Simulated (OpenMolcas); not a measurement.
# C2H6Fe (FeMe2), step by step

Aim: a series of 12 runs (ROHF/ANO-R0, CASSCF(6,5)/ANO-R1, CASPT2[IPEA 0](6,5)/ANO-R1, PC-NEVPT2(6,5)/ANO-R1, MC-PDFT[ftLSDA](6,5)/ANO-R1, SC-NEVPT2(6,5)/ANO-R1, CASPT2(6,5)/ANO-R1) of C2H6Fe. 

The results are computed with OpenMolcas 26.06.

## (1) The system as given

C2H6Fe: 9 atoms, total charge 0, spin state quintet. SMILES: `[CH3][Fe][CH3]`. Geometry: a GFN2-xTB relaxation, a rough one for these elements and not checked as a minimum.

Bond lengths: Fe1–C2 2.093 Å, Fe1–C6 2.073 Å, C2–H3 1.086 Å, C2–H4 1.094 Å, C2–H5 1.094 Å, C6–H7 1.116 Å, C6–H8 1.087 Å, C6–H9 1.087 Å. Some angles: C2–Fe1–C6 111.9°, Fe1–C2–H3 117.8°, Fe1–C2–H4 105.0°, Fe1–C2–H5 106.1°, Fe1–C6–H7 85.7°, Fe1–C6–H8 120.4°, Fe1–C6–H9 120.0°, H3–C2–H4 109.3°, H3–C2–H5 109.2°, H4–C2–H5 109.1°.

## (2) The energy at ROHF/ANO-R0 (sfX2C) (run 1)

Input file geom.xyz:

```xyz
9

Fe     0.372380    -1.094000    -0.010840
C     -0.031460     0.029420     1.708000
H     -0.204820     1.095040     1.586870
H      0.835120    -0.124710     2.357370
H     -0.911330    -0.427400     2.170250
C      0.131680     0.024090    -1.739350
H     -0.934980    -0.303260    -1.702120
H      0.571400    -0.308770    -2.676140
H      0.172010     1.109590    -1.694030
```

Input file step1.inp:

```
&GATEWAY
 Coord
 geom.xyz
 Basis
 ANO-R0
 Group
 NoSym

&SEWARD

&SCF
 UHF
 Spin
 5
 PrOrbitals
 1

&RASSCF
 FileOrb
 $Project.UnaOrb
 Spin
 5
 Nactel
 4 0 0
 Inactive
 20
 Ras2
 4
 OutOrbitals
 Canonical
 OrbListing
 Nothing
```

On the command line:

```
export MOLCAS_MEM=1860
pymolcas step1.inp > step1.log
```

Standard output:

```text
--- Start Module: gateway ---
[...]
--- Stop Module: gateway /rc=_RC_ALL_IS_WELL_ ---
[...]
      Basis functions           31
[...]
--- Start Module: scf ---
[...]
       Convergence after  52 Iterations
[...]
::    Total SCF energy                              -1350.0379587287
[...]
      Total spin, S                                     2.0007067491
[...]
--- Stop Module: scf /rc=_RC_ALL_IS_WELL_ ---
[...]
--- Start Module: rasscf ---
[...]
      Number of active orbitals                  4
[...]
      Spin quantum number                      2.0
[...]
      Active orbitals                            4
[...]
      Number of CSFs                             1
[...]
      Number of root(s) required                 1
[...]
      Convergence after  9 iterations
[...]
      printout of CI-coefficients larger than  0.05 for root  1
      energy=   -1350.037412
      conf/sym  1111     Coeff  Weight
             1  uuuu   1.00000 1.00000
      Natural orbitals and occupation numbers for root  1
      sym 1:   1.000000   1.000000   1.000000   1.000000
      ************************************************************************************************************************
      *                                                    Final results                                                     *
[...]
::    RASSCF root number  1 Total energy:  -1350.03741189
[...]
      Total electronic charge=   44.000000
      Total            charge=   -0.000000
[...]
      Dipole Moment (debye):
      Origin of the operator (angstrom)=    0.2507   -0.6920   -0.0109
                   X=  1.5160E+00               Y= -5.6498E+00               Z=  1.3801E-01           Total=  5.8513E+00
      Quadrupole Moment (debye*angstrom):
[...]
--- Stop Module: rasscf /rc=_RC_ALL_IS_WELL_ ---
[...]
```

Run time: 5.7 s. Hardware: 1 thread of Arm Neoverse V1, shared host; peak memory 0.41 GiB.

## (3) The vertical excitations at CASSCF(6,5)/ANO-R1 (sfX2C, RICD fitting, 5 states averaged) (run 2)

geom.xyz is that of step 2.

Input file step2.input:

```
* C2H6Fe CASSCF
>>> EXPORT MOLCAS_PRINT=2

&GATEWAY
  Coord=geom.xyz
  Basis=ANO-R0
  Group=NoSym

&SEWARD

&RASSCF
  FileOrb=$CurrDir/step1.RasOrb
  Alter=1
  1 14 20
  Spin=5
  Nactel=6 0 0
  Inactive=19
  Ras2=5
  CIRoot=5 5 1
  OrbListing=Nothing
>>> COPY $Project.RunFile RUNFIL1
>>> COPY $Project.RasOrb INPORB

&GATEWAY
  Coord=geom.xyz
  Basis=ANO-R1
  Group=NoSym
  RICD

&SEWARD
>>> COPY $Project.RunFile RUNFIL2

&EXPBAS

&RASSCF
  FileOrb=$Project.ExpOrb
  Spin=5
  Nactel=6 0 0
  Inactive=19
  Ras2=5
  CIRoot=5 5 1
  OrbListing=Nothing
  OrbAppear=Compact
```

On the command line:

```
export MOLCAS_MEM=1860
pymolcas step2.input > step2.log
```

Standard output:

```text
--- Start Module: gateway ---
[...]
--- Stop Module: gateway /rc=_RC_ALL_IS_WELL_ ---
[...]
      Basis functions           31
[...]
      Number of active orbitals                  5
[...]
      Spin quantum number                      2.0
[...]
      Active orbitals                            5
[...]
      Number of CSFs                             5
[...]
      Number of root(s) required                 5
[...]
      Convergence after 11 iterations
[...]
      printout of CI-coefficients larger than  0.05 for root  1
      energy=   -1350.036933
      conf/sym  11111     Coeff  Weight
             1  2uuuu   0.99680 0.99360
             5  uuuu2  -0.07842 0.00615
[...]
      Natural orbitals and occupation numbers for root  1
      sym 1:   2.000000   1.000000   1.000000   1.000000   1.000000
      Natural orbitals and occupation numbers for root  2
      sym 1:   1.000000   1.000000   2.000000   1.000000   1.000000
      Natural orbitals and occupation numbers for root  3
      sym 1:   1.000000   1.000000   1.000000   2.000000   1.000000
[...]
::    RASSCF root number  1 Total energy:  -1350.03693319
::    RASSCF root number  2 Total energy:  -1350.03576312
[...]
      Basis functions           92
[...]
--- Start Module: expbas ---
[...]
--- Start Module: rasscf ---
[...]
      Convergence after 14 iterations
[...]
      Natural orbitals and occupation numbers for root  2
      sym 1:   1.000000   1.000000   2.000000   1.000000   1.000000
      Natural orbitals and occupation numbers for root  3
      sym 1:   1.000000   2.000000   1.000000   1.000000   1.000000
      Natural orbitals and occupation numbers for root  4
      sym 1:   2.000000   1.000000   1.000000   1.000000   1.000000
      Natural orbitals and occupation numbers for root  5
      sym 1:   1.000000   1.000000   1.000000   1.000000   2.000000
      ************************************************************************************************************************
      *                                                    Final results                                                     *
[...]
::    RASSCF root number  2 Total energy:  -1350.57961063
::    RASSCF root number  3 Total energy:  -1350.56847567
::    RASSCF root number  4 Total energy:  -1350.56569744
::    RASSCF root number  5 Total energy:  -1350.54894765
[...]
      Total electronic charge=   44.000000
      Total            charge=   -0.000000
[...]
      Dipole Moment (debye):
      Origin of the operator (angstrom)=    0.2507   -0.6920   -0.0109
                   X=  8.6250E-01               Y= -4.2357E+00               Z=  9.4117E-02           Total=  4.3236E+00
      Quadrupole Moment (debye*angstrom):
[...]
```

Wall time 17 s (1 thread of Arm Neoverse V1, shared host); peak memory 0.41 GiB.

The roots found:

```csv
excited state,energy (eV)
1,0.035
2,0.338
3,0.413
4,0.869
```

Runs 3 to 5 aren't shown in full; the table further down has their settings and results.

## (4) The excited states at MC-PDFT[ftLSDA](6,5)/ANO-R1 (sfX2C, RICD fitting, 5 states averaged) (run 6)

geom.xyz is that of step 3.

Input file step6.inp:

```
* C2H6Fe MC-PDFT

&GATEWAY
 Coord
 geom.xyz
 Basis
 ANO-R1
 Group
 NoSym
 RICD

&SEWARD

&RASSCF
 FileOrb
 $CurrDir/step2.RasOrb
 Spin
 5
 Nactel
 6 0 0
 Inactive
 19
 Ras2
 5
 CIRoot
 5 5 1
 OrbListing
 Nothing
 OrbAppear
 Compact

&MCPDFT
 KSDFT
 FT:LSDA
```

On the command line:

```
export MOLCAS_MEM=1860
pymolcas step6.inp > step6.log
```

Standard output:

```text
--- Start Module: gateway ---
[...]
--- Stop Module: gateway /rc=_RC_ALL_IS_WELL_ ---
[...]
      Basis functions           92
[...]
--- Start Module: rasscf ---
[...]
      Number of active orbitals                  5
[...]
      Spin quantum number                      2.0
[...]
      Active orbitals                            5
[...]
      Number of CSFs                             5
[...]
      Number of root(s) required                 5
[...]
      Convergence after  4 iterations
[...]
      printout of CI-coefficients larger than  0.05 for root  1
      energy=   -1350.580886
      conf/sym  11111     Coeff  Weight
             1  2uuuu   0.58543 0.34273
             2  u2uuu  -0.53178 0.28279
             3  uu2uu  -0.46122 0.21272
             4  uuu2u  -0.38657 0.14944
             5  uuuu2  -0.11100 0.01232
[...]
      Natural orbitals and occupation numbers for root  1
      sym 1:   2.000000   1.000000   1.000000   1.000000   1.000000
      Natural orbitals and occupation numbers for root  2
      sym 1:   1.000000   2.000000   1.000000   1.000000   1.000000
      Natural orbitals and occupation numbers for root  3
      sym 1:   1.000000   1.000000   2.000000   1.000000   1.000000
      Natural orbitals and occupation numbers for root  4
      sym 1:   1.000000   1.000000   1.000000   2.000000   1.000000
      Natural orbitals and occupation numbers for root  5
      sym 1:   1.000000   1.000000   1.000000   1.000000   2.000000
      ************************************************************************************************************************
      *                                                    Final results                                                     *
[...]
::    RASSCF root number  1 Total energy:  -1350.58088602
::    RASSCF root number  2 Total energy:  -1350.57961040
[...]
      Total electronic charge=   44.000000
      Total            charge=   -0.000000
[...]
      Dipole Moment (debye):
      Origin of the operator (angstrom)=    0.2507   -0.6920   -0.0109
                   X=  8.6246E-01               Y= -4.2357E+00               Z=  9.3903E-02           Total=  4.3236E+00
      Quadrupole Moment (debye*angstrom):
[...]
--- Stop Module: rasscf /rc=_RC_ALL_IS_WELL_ ---
[...]
--- Start Module: mcpdft ---
[...]
::    MCPDFT root number  2 Total energy:  -1350.16568663
::    MCPDFT root number  3 Total energy:  -1350.15449487
::    MCPDFT root number  4 Total energy:  -1350.15222128
::    MCPDFT root number  5 Total energy:  -1350.12768465
--- Stop Module: mcpdft /rc=_RC_ALL_IS_WELL_ ---
[...]
```

Run time: 14 s. Hardware: 1 thread of Arm Neoverse V1, shared host; peak memory 0.1 GiB.

The roots found:

```csv
excited state,energy (eV)
1,0.031
2,0.335
3,0.397
4,1.065
```

Runs 7 to 11 aren't shown in full; the table further down has their settings and results.

## (5) The vertical excitations at CASPT2(6,5)/ANO-R1 (sfX2C, RICD fitting, ipea shift 0.25 Eh, pt2 variant XMS, 5 states averaged) (run 12)

geom.xyz is that of step 4.

Input file step12.inp:

```
&GATEWAY
 Coord = geom.xyz
 Basis = ANO-R1
 Group = NoSym
 RICD

&SEWARD

&RASSCF
 FileOrb = $CurrDir/step2.RasOrb
 Spin = 5
 Nactel = 6 0 0
 Inactive = 19
 Ras2 = 5
 CIRoot = 5 5 1
 OrbListing = Nothing
 OrbAppear = Compact

&CASPT2
 XMultistate = all
 IPEA = 0.25
 Imaginary = 0.1
 Convergence = 0.0001
```

On the command line:

```
export MOLCAS_MEM=1860
pymolcas step12.inp > step12.log
```

Standard output:

```text
--- Start Module: gateway ---
[...]
--- Stop Module: gateway /rc=_RC_ALL_IS_WELL_ ---
[...]
      Basis functions           92
[...]
--- Start Module: rasscf ---
[...]
      Number of active orbitals                  5
[...]
      Spin quantum number                      2.0
[...]
      Active orbitals                            5
[...]
      Number of CSFs                             5
[...]
      Number of root(s) required                 5
[...]
      Convergence after  4 iterations
[...]
      printout of CI-coefficients larger than  0.05 for root  1
      energy=   -1350.580886
      conf/sym  11111     Coeff  Weight
             1  2uuuu   0.58543 0.34273
             2  u2uuu  -0.53178 0.28279
             3  uu2uu  -0.46122 0.21272
             4  uuu2u  -0.38657 0.14944
             5  uuuu2  -0.11100 0.01232
[...]
      Natural orbitals and occupation numbers for root  1
      sym 1:   2.000000   1.000000   1.000000   1.000000   1.000000
      Natural orbitals and occupation numbers for root  2
      sym 1:   1.000000   2.000000   1.000000   1.000000   1.000000
      Natural orbitals and occupation numbers for root  3
      sym 1:   1.000000   1.000000   2.000000   1.000000   1.000000
      Natural orbitals and occupation numbers for root  4
      sym 1:   1.000000   1.000000   1.000000   2.000000   1.000000
      Natural orbitals and occupation numbers for root  5
      sym 1:   1.000000   1.000000   1.000000   1.000000   2.000000
      ************************************************************************************************************************
      *                                                    Final results                                                     *
[...]
::    RASSCF root number  1 Total energy:  -1350.58088602
::    RASSCF root number  2 Total energy:  -1350.57961040
[...]
      Total electronic charge=   44.000000
      Total            charge=   -0.000000
[...]
      Dipole Moment (debye):
      Origin of the operator (angstrom)=    0.2507   -0.6920   -0.0109
                   X=  8.6246E-01               Y= -4.2357E+00               Z=  9.3903E-02           Total=  4.3236E+00
      Quadrupole Moment (debye*angstrom):
[...]
--- Stop Module: rasscf /rc=_RC_ALL_IS_WELL_ ---
[...]
--- Start Module: caspt2 ---
[...]
::    XMS-CASPT2 Root  2     Total energy:  -1351.32467809
::    XMS-CASPT2 Root  3     Total energy:  -1351.31415878
::    XMS-CASPT2 Root  4     Total energy:  -1351.31120818
::    XMS-CASPT2 Root  5     Total energy:  -1351.28892037
[...]
--- Stop Module: caspt2 /rc=_RC_ALL_IS_WELL_ ---
[...]
```

Run time: 16 s. Hardware: 1 thread of Arm Neoverse V1, shared host; peak memory 0.1 GiB.

The roots found:

```csv
excited state,energy (eV)
1,0.054
2,0.340
3,0.421
4,1.027
```

## (6) The series

```csv
run,level,integral approximation,task,partner,energy (Eh),dipole moment (D) of the reference,wall time
1,ROHF/ANO-R0 (sfX2C),none,energy,base,-1350.037412,5.85,5.7 s
2,"CASSCF(6,5)/ANO-R1 (sfX2C, RICD fitting, 5 states averaged)",RICD,excited,base,-1350.580886,4.44,17 s
3,"CASSCF(6,5)/ANO-R1 (sfX2C, RICD fitting, multiplet size 5, 5 states averaged, second multiplicity 3, second roots 10)",RICD,magnetism,base,-1350.580886,–,21 s
4,"CASPT2[IPEA 0](6,5)/ANO-R1 (sfX2C, RICD fitting, ipea shift 0 Eh, multiplet size 5, pt2 variant XMS, 5 states averaged)",RICD,magnetism,base,-1351.340335,–,43 s
5,"PC-NEVPT2(6,5)/ANO-R1 (sfX2C, RICD fitting, pt2 variant QD-PC-NEVPT2, 5 states averaged)",RICD,excited,base,-1351.285452,4.44,15 s
6,"MC-PDFT[ftLSDA](6,5)/ANO-R1 (sfX2C, RICD fitting, 5 states averaged)",RICD,excited,base,-1350.166812,4.44,14 s
7,"CASPT2[IPEA 0](6,5)/ANO-R1 (sfX2C, RICD fitting, ipea shift 0 Eh, pt2 variant SS)",RICD,energy,other spin,-1351.252733,4.36,20 s
8,"SC-NEVPT2(6,5)/ANO-R1 (sfX2C, RICD fitting, pt2 variant SC-NEVPT2)",RICD,energy,other spin,-1351.229947,4.36,19 s
9,"CASPT2[IPEA 0](6,5)/ANO-R1 (sfX2C, RICD fitting, ipea shift 0 Eh, pt2 variant SS)",RICD,energy,base,-1351.331936,4.44,13 s
10,"SC-NEVPT2(6,5)/ANO-R1 (sfX2C, RICD fitting, pt2 variant SC-NEVPT2)",RICD,energy,base,-1351.286097,4.44,12 s
11,"CASPT2[IPEA 0](6,5)/ANO-R1 (sfX2C, RICD fitting, casscf solver NoQune, ipea shift 0 Eh, pt2 variant RMS, real shift 0.3 Eh)",RICD,excited,base,-1351.325125,4.44,19 s
12,"CASPT2(6,5)/ANO-R1 (sfX2C, RICD fitting, ipea shift 0.25 Eh, pt2 variant XMS, 5 states averaged)",RICD,excited,base,-1351.326671,4.44,16 s
```

## (7) Outcome

| quantity | value |
| --- | --- |
| run 12, CASPT2(6,5)/ANO-R1: energy of the lowest of 5 roots | -1351.32667 Eh |
| run 12, CASPT2(6,5)/ANO-R1: dipole moment (CASSCF density) | 4.44 D |
| run 12, CASPT2(6,5)/ANO-R1: lowest excitation energy within this active space | 0.05 eV |
| vertical energy of the triplet above the quintet, CASPT2[IPEA 0](6,5)/ANO-R1 | 2.155 eV |
| vertical energy of the triplet above the quintet, SC-NEVPT2(6,5)/ANO-R1 | 1.528 eV |

At CASPT2[IPEA 0](6,5)/ANO-R1: at this shape the triplet lies 2.16 eV (50 kcal/mol) above the quintet. At SC-NEVPT2(6,5)/ANO-R1: at this shape the triplet lies 1.53 eV (147 kJ/mol) above the quintet. In run 1 the basis is minimal, so the values are rough. All runs together took 3.6 min, the longest 43 s.
